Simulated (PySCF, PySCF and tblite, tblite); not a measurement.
# dimethyl malonate (C₅H₈O₄): conformers and averaged spectra, part 3 of 3

PySCF and tblite. Atoms count from 0. Earlier steps stand in the parts before.

## 10. Shieldings, conformer 1: revPBE/pcSseg-1 in tetrahydrofuran

The job: settings as JSON, then the geometry in Å.

```
{"job": {"xc": "revPBE", "basis": "pcSseg-1", "solvent": "tetrahydrofuran", "kind": "nmr", "pop": false}, "charge": 0, "multiplicity": 1}
C      3.232273     0.252895    -0.617659
O      2.055128    -0.539531    -0.725221
C      1.119871    -0.367249     0.204662
O      1.217125     0.370017     1.146595
C     -0.098607    -1.226122    -0.099368
C     -1.172861    -0.296774    -0.644502
O     -1.173021     0.171086    -1.749661
O     -2.103922    -0.068539     0.277408
C     -3.146280     0.838855    -0.062151
H      3.068102     1.220021    -1.096044
H      3.487241     0.409299     0.432033
H      4.021610    -0.290717    -1.131340
H      0.164512    -1.962455    -0.856395
H     -0.458209    -1.687514     0.818358
H     -3.394981     0.748442    -1.121109
H     -2.825637     1.861001     0.146367
H     -3.999341     0.579316     0.560202
```

Log:

```text
coarse grid: 14736 points
cycle   1  E = -495.6524031218  dE =  1.416e+00  |g| = 1.301e+00  |ddm| = 3.660e+00
cycle   2  E = -494.3448250551  dE =  1.308e+00  |g| = 2.885e+00  |ddm| = 2.786e+00
cycle   3  E = -495.8871787679  dE = -1.542e+00  |g| = 5.782e-01  |ddm| = 2.276e+00
cycle   4  E = -495.9470228081  dE = -5.984e-02  |g| = 2.115e-01  |ddm| = 4.872e-01
cycle   5  E = -495.9537862375  dE = -6.763e-03  |g| = 7.093e-02  |ddm| = 1.512e-01
cycle   6  E = -495.9549010778  dE = -1.115e-03  |g| = 1.280e-02  |ddm| = 5.892e-02
cycle   7  E = -495.9549332175  dE = -3.214e-05  |g| = 4.095e-03  |ddm| = 1.094e-02
cycle   8  E = -495.9549368441  dE = -3.627e-06  |g| = 8.683e-04  |ddm| = 3.673e-03
final grid: 143848 points
cycle   9  E = -496.0800606173  dE =  3.296e-05  |g| = 3.000e-02  |ddm| = 4.056e-02
cycle  10  E = -496.0795056462  dE =  5.550e-04  |g| = 6.301e-02  |ddm| = 5.072e-02
cycle  11  E = -496.0802098424  dE = -7.042e-04  |g| = 7.705e-03  |ddm| = 3.681e-02
cycle  12  E = -496.0802207760  dE = -1.093e-05  |g| = 1.459e-03  |ddm| = 4.761e-03
cycle  13  E = -496.0802211657  dE = -3.897e-07  |g| = 3.407e-04  |ddm| = 1.104e-03
cycle  14  E = -496.0802211920  dE = -2.628e-08  |g| = 5.812e-05  |ddm| = 3.039e-04
cycle  15  E = -496.0802211927  dE = -7.210e-10  |g| = 2.139e-05  |ddm| = 6.348e-05
converged SCF energy = -496.0802211927

GIAO shielding tensors (ppm)
atom      isotropic    diamagn.    paramagn.     s11        s22        s33       span
  0 C      128.606     243.367    -114.761     93.171    115.200    177.448     84.277
  1 O      118.809     400.891    -282.081    -52.185    197.659    210.954    263.139
  2 C       13.888     255.388    -241.499    -76.414     52.366     65.714    142.128
  3 O      -68.663     406.298    -474.961   -321.601   -189.419    305.030    626.632
  4 C      134.578     249.610    -115.033    123.052    134.441    146.240     23.188
  5 C       13.902     254.677    -240.775    -76.406     52.379     65.731    142.137
  6 O      -68.781     405.080    -473.861   -321.705   -189.483    304.845    626.550
  7 O      118.850     401.536    -282.686    -52.128    197.674    211.005    263.133
  8 C      128.600     242.883    -114.283     93.159    115.193    177.448     84.288
  9 H       28.072      29.347      -1.275     23.818     26.378     34.021     10.204
 10 H       27.009      28.447      -1.438     23.475     25.799     31.752      8.277
 11 H       27.878      26.767       1.111     24.195     26.253     33.186      8.990
 12 H       28.192      30.685      -2.493     25.353     28.381     30.842      5.489
 13 H       28.195      31.041      -2.845     25.353     28.382     30.850      5.497
 14 H       27.008      27.909      -0.901     23.477     25.795     31.753      8.276
 15 H       28.072      29.486      -1.414     23.823     26.373     34.019     10.196
 16 H       27.879      26.923       0.956     24.192     26.256     33.189      8.997
```

Run time: 34 s. Hardware: 1 thread of Intel Xeon Platinum 8259CL at 2.50GHz, shared host; peak memory 0.86 GiB.

This run: HOMO -6.53 eV, LUMO -1.30 eV; dipole 0.82 D.

## 11. Shieldings, conformer 2: revPBE/pcSseg-1 in tetrahydrofuran

The job: settings as JSON, then the geometry in Å.

```
{"job": {"xc": "revPBE", "basis": "pcSseg-1", "solvent": "tetrahydrofuran", "kind": "nmr", "pop": false}, "charge": 0, "multiplicity": 1}
C     -2.427333     1.247503    -0.007843
O     -1.407094     0.376404    -0.480142
C     -1.250424    -0.766998     0.189258
O     -1.910308    -1.091163     1.136328
C     -0.132328    -1.593919    -0.421185
C      1.122686    -0.756164    -0.593146
O      1.761178    -0.669202    -1.604188
O      1.427510    -0.129540     0.544615
C      2.587560     0.692862     0.518527
H     -3.407235     0.781949    -0.129473
H     -2.272966     1.472235     1.049041
H     -2.357366     2.150641    -0.608123
H      0.073601    -2.435902     0.240671
H     -0.437864    -1.961570    -1.401439
H      2.633041     1.184534     1.486580
H      2.511760     1.427044    -0.285560
H      3.478583     0.083315     0.356169
```

Log:

```text
coarse grid: 14736 points
cycle   1  E = -495.6551839154  dE =  1.410e+00  |g| = 1.298e+00  |ddm| = 3.674e+00
cycle   2  E = -494.3357843215  dE =  1.319e+00  |g| = 2.895e+00  |ddm| = 2.883e+00
cycle   3  E = -495.8851750477  dE = -1.549e+00  |g| = 5.926e-01  |ddm| = 2.360e+00
cycle   4  E = -495.9488979762  dE = -6.372e-02  |g| = 2.041e-01  |ddm| = 4.923e-01
cycle   5  E = -495.9551399842  dE = -6.242e-03  |g| = 6.960e-02  |ddm| = 1.457e-01
cycle   6  E = -495.9562093298  dE = -1.069e-03  |g| = 1.220e-02  |ddm| = 5.819e-02
cycle   7  E = -495.9562381016  dE = -2.877e-05  |g| = 4.035e-03  |ddm| = 1.063e-02
cycle   8  E = -495.9562416276  dE = -3.526e-06  |g| = 8.234e-04  |ddm| = 3.569e-03
final grid: 143848 points
cycle   9  E = -496.0817055430  dE =  2.441e-05  |g| = 3.000e-02  |ddm| = 3.837e-02
cycle  10  E = -496.0811779474  dE =  5.276e-04  |g| = 6.179e-02  |ddm| = 5.172e-02
cycle  11  E = -496.0818538297  dE = -6.759e-04  |g| = 8.010e-03  |ddm| = 3.737e-02
cycle  12  E = -496.0818656358  dE = -1.181e-05  |g| = 1.457e-03  |ddm| = 4.981e-03
cycle  13  E = -496.0818660259  dE = -3.900e-07  |g| = 3.569e-04  |ddm| = 1.122e-03
cycle  14  E = -496.0818660540  dE = -2.817e-08  |g| = 6.388e-05  |ddm| = 3.070e-04
cycle  15  E = -496.0818660549  dE = -9.019e-10  |g| = 1.692e-05  |ddm| = 6.964e-05
converged SCF energy = -496.0818660549

GIAO shielding tensors (ppm)
atom      isotropic    diamagn.    paramagn.     s11        s22        s33       span
  0 C      127.751     243.533    -115.781     95.749    112.159    175.346     79.598
  1 O      127.382     403.983    -276.601    -47.860    208.882    221.123    268.983
  2 C       12.605     252.387    -239.782    -78.814     49.331     67.299    146.113
  3 O      -90.615     403.437    -494.052   -344.403   -206.976    279.535    623.938
  4 C      135.244     250.039    -114.796    118.613    133.750    153.368     34.755
  5 C       12.617     252.391    -239.774    -78.812     49.354     67.310    146.122
  6 O      -90.664     403.441    -494.105   -344.519   -207.018    279.544    624.064
  7 O      127.430     403.982    -276.551    -47.864    209.017    221.137    269.001
  8 C      127.752     243.552    -115.800     95.748    112.182    175.326     79.578
  9 H       27.852      27.541       0.311     24.088     25.472     33.997      9.909
 10 H       27.652      30.185      -2.533     24.150     25.738     33.068      8.919
 11 H       27.828      29.170      -1.342     24.308     26.349     32.827      8.519
 12 H       28.258      29.319      -1.060     25.866     27.597     31.312      5.447
 13 H       28.256      29.309      -1.053     25.863     27.593     31.313      5.450
 14 H       27.828      29.174      -1.347     24.308     26.350     32.825      8.517
 15 H       27.648      30.190      -2.543     24.150     25.736     33.058      8.908
 16 H       27.855      27.544       0.311     24.087     25.475     34.003      9.916
```

Run time: 38 s. Hardware: 1 thread of Intel Xeon Platinum 8259CL at 2.50GHz, shared host; peak memory 0.85 GiB.

Key values: HOMO -6.25 eV, LUMO -1.03 eV; dipole 2.13 D.

## 12. The ensemble: properties at revPBE/pcSseg-1 in tetrahydrofuran

The job: settings as JSON, then the geometry in Å.

```
{"job": {"study": "conf", "smiles": "COC(=O)CC(=O)OC", "search": {"seed": 1335, "n_embed": 200, "ff_keep": 26, "window": 2.0, "nmax": 8, "temps": [150, 200, 298.15, 320, 800], "t_ref": 298.15, "order": 0.002, "w0": 100.0}, "level": {"nmr": {"xc": "revPBE", "basis": "pcSseg-1", "solvent": "tetrahydrofuran"}, "change": "revPBE/pcSseg-1; solvent tetrahydrofuran", "top": 4}, "kind": "conf"}, "charge": 0, "multiplicity": 1}
C     -2.427333     1.247503    -0.007843
O     -1.407094     0.376404    -0.480142
C     -1.250424    -0.766998     0.189258
O     -1.910308    -1.091163     1.136328
C     -0.132328    -1.593919    -0.421185
C      1.122686    -0.756164    -0.593146
O      1.761178    -0.669202    -1.604188
O      1.427510    -0.129540     0.544615
C      2.587560     0.692862     0.518527
H     -3.407235     0.781949    -0.129473
H     -2.272966     1.472235     1.049041
H     -2.357366     2.150641    -0.608123
H      0.073601    -2.435902     0.240671
H     -0.437864    -1.961570    -1.401439
H      2.633041     1.184534     1.486580
H      2.511760     1.427044    -0.285560
H      3.478583     0.083315     0.356169
```

Log:

```text
conformer  sym    E(xTB)   E(DFT)   G(298.15 K)  weight  dipole/D
    1     C2      0.000    1.400    1.295   0.1010    0.822
    2     C2      0.251    0.000    0.000   0.8990    2.131

mean shielding (ppm) by class
class atoms           150 K      200 K   298.15 K      320 K      800 K
  0 C  0,8           127.76    127.779    127.838    127.852     128.05
  1 O  1,7          127.328    127.136     126.54    126.397    124.404
  2 C  2,5           12.623     12.652     12.741     12.762     13.061
  3 O  3,6           -90.44    -89.949    -88.425     -88.06    -82.968
  4 C  4            135.237    135.223    135.176    135.165     135.01
  5 H  9,10,11       27.776     27.773     27.765     27.762     27.734
  6 H  12,13         28.257     28.255     28.251      28.25     28.235
```

It took 72 s on 1 thread of Intel Xeon Platinum 8259CL at 2.50GHz, shared host. This counts the runs that the step sums up.

Against the first level, at 298 K (shieldings, ppm; largest changes first):

| atoms | wB97X-D/pcSseg-1 in chloroform | revPBE/pcSseg-1 in tetrahydrofuran | change |
| --- | --- | --- | --- |
| O1, O7 | 145.8 | 126.5 | -19.3 |
| O3, O6 | -95.9 | -88.4 | +7.5 |
| C0, C8 | 131.8 | 127.8 | -4.0 |
| C4 | 138.8 | 135.2 | -3.6 |
| C2, C5 | 10.1 | 12.7 | +2.6 |
| H12, H13 | 28.35 | 28.25 | -0.10 |
| H9, H10, H11 and 3 more | 27.84 | 27.77 | -0.08 |

Weights: from PBE0/def2-SVP in chloroform energies 1: 3 %, 2: 97 %; from revPBE/pcSseg-1 in tetrahydrofuran energies 1: 10 %, 2: 90 % (with a dispersion term where the level has one and the same thermal terms, so they don't follow from the SCF energies alone). Times: 4.3 min and 72 s.

## 13. Summary of results

The summary covers parts 1 to 3.

```
                                                 quantity                                                value
                                               conformers  2; the first in weight is no. 2 (C2), 97 % at 298 K
                                  root-mean-square dipole                                               1.95 D
averaged $^{13}$C shifts (wB97X-D/pcSseg-1 in chloroform)                                177.6, 55.9, 49.0 ppm
 averaged $^{1}$H shifts (wB97X-D/pcSseg-1 in chloroform)                                       3.97, 3.46 ppm
```

What this shows: At 298 K conformer 2 holds 97 % of the ensemble (100 % at 150 K, 76 % at 800 K). xTB puts no. 1 lowest, DFT no. 2. Against 2 measured $^{1}$H shifts the average misses by 0.14 ppm, the leading conformer alone by 0.14 ppm. Against 3 measured $^{13}$C shifts the average misses by 7.2 ppm, the leading conformer alone by 7.2 ppm. Vibration is missing from the shifts, so part of that gap is not the functional's. Going from wB97X-D/pcSseg-1 in chloroform to revPBE/pcSseg-1 in tetrahydrofuran moves O1 most, by 19.3 ppm of raw shielding; the energies behind both averages, dispersion terms included where typed, rank the same conformer first.
